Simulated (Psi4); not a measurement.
**B2NH2OF (SMILES OB1NB1F): CCSD(T)/def2-SVP**

Aim: the energy change on altering one bond length of B2NH2OF at CCSD(T)/def2-SVP, from 2 runs. 

Program for the calculation: Psi4 1.11.

### 1 The system as given

B2NH2OF: 7 atoms, total charge 0, spin state singlet. SMILES: `OB1NB1F`. Geometry: relaxed at PBE0-D4/def2-TZVP. This is one conformer, not always the lowest.

Bond lengths: O1–B2 1.347 Å, B2–N3 1.423 Å, B2–B4 1.598 Å, N3–B4 1.403 Å, B4–F5 1.317 Å, O1–H6 0.959 Å, N3–H7 1.012 Å. Angles: O1–B2–N3 134.0°, O1–B2–B4 171.0°, N3–B2–B4 55.0°, B2–N3–B4 68.8°, B2–B4–N3 56.2°, B2–B4–F5 168.4°, N3–B4–F5 135.4°, B2–O1–H6 112.9°, B2–N3–H7 144.6°, B4–N3–H7 146.6°.

### 2 A single-point energy at CCSD(T)/def2-SVP

File b2fh2no.xyz:

```xyz
7
B2FH2NO
O     -1.276700     0.176400     1.308100
B     -0.379000     0.150200     0.304200
N      0.632200    -0.768200    -0.094800
B      0.587000     0.339700    -0.954100
F      1.250000     0.724100    -2.025300
H     -1.829400     0.960200     1.293400
H      1.077200    -1.650400     0.122900
```

File run_ase.py:

```python
import numpy as np
from ase.calculators.psi4 import Psi4
from ase.io import read

mol = read('b2fh2no.xyz')
calc = Psi4(atoms=mol, method='ccsd(t)', basis='def2-SVP', memory='2200MB', num_threads=1, charge=0, multiplicity=1, label='psi4-calc')
calc.psi4.set_options({'puream': True, 'e_convergence': 1e-09, 'd_convergence': 1e-08, 'scf_type': 'pk', 'num_frozen_docc': 5})
mol.calc = calc

print(f'energy: {mol.get_potential_energy():.6f} eV')
```

The run is started by

```bash
$ python run_ase.py
```

psi4-calc.dat, shortened:

```text
[...]
  Running in c1 symmetry.
[...]
  Nuclear repulsion =  135.227784647224979
[...]
  Multiplicity = 1
[...]
  Nalpha       = 18
  Nbeta        = 18
[...]
    Number of basis functions: 80
[...]
   @RHF iter   1:  -279.06723912302152   -8.77432e-01   6.76799e-03 ADIIS/DIIS
[...]
   @RHF iter  12:  -279.18858936768441   -1.02318e-12   6.51150e-09 DIIS
[...]
    Orbital Energies [Eh]
    ---------------------
    Doubly Occupied:
       1A    -26.290561     2A    -20.576035     3A    -15.566852
       4A     -7.664408     5A     -7.640819     6A     -1.584335
       7A     -1.358261     8A     -1.181656     9A     -0.796619
      10A     -0.768518    11A     -0.751706    12A     -0.686168
      13A     -0.674905    14A     -0.610103    15A     -0.561726
      16A     -0.540970    17A     -0.457445    18A     -0.384017
[...]
  @RHF Final Energy:  -279.18858936768441
   => Energetics <=
    Nuclear Repulsion Energy =            135.2277846472249792
    One-Electron Energy =                -652.6425419274547721
    Two-Electron Energy =                 238.2261679125453497
    Total Energy =                       -279.1885893676844148
[...]
 Multipole Moments:
 ------------------------------------------------------------------------------------
     Multipole            Electronic (a.u.)      Nuclear  (a.u.)        Total (a.u.)
 ------------------------------------------------------------------------------------
 L = 1.  Multiply by 2.5417464519 to convert [e a0] to [Debye]
 Dipole X            :          1.6631180           -1.9078476           -0.2447296
 Dipole Y            :          1.5348082           -1.6539766           -0.1191684
 Dipole Z            :         -3.1608992            3.5364990            0.3755997
 Magnitude           :                                                    0.4638630
[...]
      * MP2 total energy                      = -279.876008047815503
[...]
      * CCSD total energy                     = -279.896766529964168
[...]
      * CCSD(T) total energy                  = -279.916179482643997
```

The script printed:

```text
energy: -7616.907214 eV
```

It took 16 s on 1 thread of Intel Xeon 6975P-C (Granite Rapids), shared host; peak memory 0.44 GiB.

### 3 The distorted shape, same level

File calc.py:

```python
import psi4

psi4.set_memory(2200000000)
psi4.set_num_threads(1)
psi4.core.set_output_file('output.dat', False)

geom = psi4.geometry("""
0 1
O     -1.15927895    -1.44404178     2.50528551
B      0.53712819    -1.49355260     0.60818946
N      2.44801925    -3.22907707    -0.14581127
B      2.36260363    -1.13544950    -1.76965293
F      3.61549205    -0.40903878    -3.79392755
H     -3.45706497     1.81451502     2.44417177
H      3.28894738    -4.89619346     0.26558211
units au
symmetry c1
""")

psi4.set_options({
    'basis': 'def2-SVP',
    'puream': True,
    'e_convergence': 1e-09,
    'd_convergence': 1e-08,
    'scf_type': 'pk',
    'num_frozen_docc': 5,
})

e_tot, wfn = psi4.energy('ccsd(t)', molecule=geom, return_wfn=True)
print(f'total energy {e_tot:.8f} hartree = {e_tot * 27.211386:.5f} eV')
for k, v in sorted(psi4.core.scalar_variables().items()):
    print(f'{k:45s} {v:18.10f}')
```

The run is started by

```bash
$ python calc.py
```

output.dat, shortened:

```text
[...]
  Running in c1 symmetry.
[...]
  Nuclear repulsion =  131.804443002147224
[...]
  Multiplicity = 1
[...]
  Nalpha       = 18
  Nbeta        = 18
[...]
    Number of basis functions: 80
[...]
   @RHF iter   1:  -278.67963483045367   -9.75327e-01   8.20548e-03 DIIS/ADIIS
[...]
   @RHF iter  15:  -278.94283922707399   -2.56364e-11   9.10642e-09 DIIS
[...]
    Orbital Energies [Eh]
    ---------------------
    Doubly Occupied:
       1A    -26.293053     2A    -20.607167     3A    -15.572048
       4A     -7.667861     5A     -7.634976     6A     -1.586604
       7A     -1.281418     8A     -1.182223     9A     -0.798366
      10A     -0.765201    11A     -0.691093    12A     -0.677108
      13A     -0.638777    14A     -0.557570    15A     -0.548602
      16A     -0.462803    17A     -0.456998    18A     -0.354845
[...]
  @RHF Final Energy:  -278.94283922707399
   => Energetics <=
    Nuclear Repulsion Energy =            131.8044430021472238
    One-Electron Energy =                -645.9411386879652355
    Two-Electron Energy =                 235.1938564587440510
    Total Energy =                       -278.9428392270739892
[...]
 Multipole Moments:
 ------------------------------------------------------------------------------------
     Multipole            Electronic (a.u.)      Nuclear  (a.u.)        Total (a.u.)
 ------------------------------------------------------------------------------------
 L = 1.  Multiply by 2.5417464519 to convert [e a0] to [Debye]
 Dipole X            :          2.2653524           -2.5385242           -0.2731718
 Dipole Y            :          0.8421841           -0.7595960            0.0825881
 Dipole Z            :         -3.2779092            3.5197250            0.2418158
 Magnitude           :                                                    0.3740568
[...]
      * MP2 total energy                      = -279.686343955598431
[...]
      * CCSD total energy                     = -279.718629714692668
[...]
      * CCSD(T) total energy                  = -279.755040081375284
```

Standard output:

```text
total energy -279.75504008 hartree = -7612.52238 eV
(T) CORRECTION ENERGY                              -0.0364103667
CC D1 DIAGNOSTIC                                    0.1106772508
CC D2 DIAGNOSTIC                                    0.4695187720
CC NEW D1 DIAGNOSTIC                                0.1106772508
CC T1 DIAGNOSTIC                                    0.0271540637
CCSD CORRELATION ENERGY                            -0.7757904876
CCSD DOUBLES ENERGY                                -0.7757904876
CCSD ITERATIONS                                    26.0000000000
CCSD OPPOSITE-SPIN CORRELATION ENERGY              -0.6123673728
CCSD SAME-SPIN CORRELATION ENERGY                  -0.1634231149
CCSD SINGLES ENERGY                                 0.0000000000
CCSD TOTAL ENERGY                                -279.7186297147
CCSD(T) CORRELATION ENERGY                         -0.8122008543
CCSD(T) TOTAL ENERGY                             -279.7550400814
CURRENT CORRELATION ENERGY                         -0.8122008543
CURRENT ENERGY                                   -279.7550400814
CURRENT REFERENCE ENERGY                         -278.9428392271
DD SOLVATION ENERGY                                 0.0000000000
HF KINETIC ENERGY                                 277.8587773723
HF POTENTIAL ENERGY                              -556.8016165994
HF TOTAL ENERGY                                  -278.9428392271
HF VIRIAL RATIO                                     2.0039014850
MP2 CORRELATION ENERGY                             -0.7435047285
MP2 DOUBLES ENERGY                                 -0.7435047285
MP2 OPPOSITE-SPIN CORRELATION ENERGY               -0.5504780857
MP2 SAME-SPIN CORRELATION ENERGY                   -0.1930266428
MP2 SINGLES ENERGY                                 -0.0000000000
MP2 TOTAL ENERGY                                 -279.6863439556
NUCLEAR REPULSION ENERGY                          131.8044430021
ONE-ELECTRON ENERGY                              -645.9411386880
PCM POLARIZATION ENERGY                             0.0000000000
PE ENERGY                                           0.0000000000
SCF ITERATION ENERGY                             -278.9428392271
SCF ITERATIONS                                     15.0000000000
SCF TOTAL ENERGY                                 -278.9428392271
TWO-ELECTRON ENERGY                               235.1938564587
```

It took 20 s on 1 thread of Intel Xeon 6975P-C (Granite Rapids), shared host; peak memory 0.44 GiB.

### 4 What came out

At CCSD(T)/def2-SVP, 5 core orbitals frozen:

| quantity | value |
| --- | --- |
| first shape: total energy | -279.91618 Eh |
| first shape: HOMO energy (Hartree–Fock orbitals) | -10.45 eV |
| first shape: LUMO energy (Hartree–Fock orbitals) | 4.25 eV |
| first shape: HOMO–LUMO gap (Hartree–Fock orbitals) | 14.70 eV |
| first shape: correlation energy (5 core orbitals frozen) | -727.6 mEh |
| first shape: (T) correction | -19.41 mEh |
| first shape: T1 diagnostic | 0.014 |
| distorted shape: total energy | -279.75504 Eh |
| distorted shape: HOMO energy (Hartree–Fock orbitals) | -9.66 eV |
| distorted shape: LUMO energy (Hartree–Fock orbitals) | -1.92 eV |
| distorted shape: HOMO–LUMO gap (Hartree–Fock orbitals) | 7.73 eV |
| distorted shape: correlation energy (5 core orbitals frozen) | -812.2 mEh |
| distorted shape: (T) correction | -36.41 mEh |
| distorted shape: T1 diagnostic | 0.027 |
| energy change with the O1–H6 bond stretched from 0.959 to 2.110 Å | 4.385 eV |

With the O1–H6 bond stretched from 0.959 to 2.110 Å the energy rises by 4.38 eV (423 kJ/mol). The first shape isn't relaxed at this level, so the change isn't measured from a minimum. The triples (first shape) make up 2.7 % of the correlation energy. The T1 diagnostic (distorted shape) of 0.027 is above the customary mark for such species, so a single reference may not serve. The triples (distorted shape) make up 4.5 % of the correlation energy.
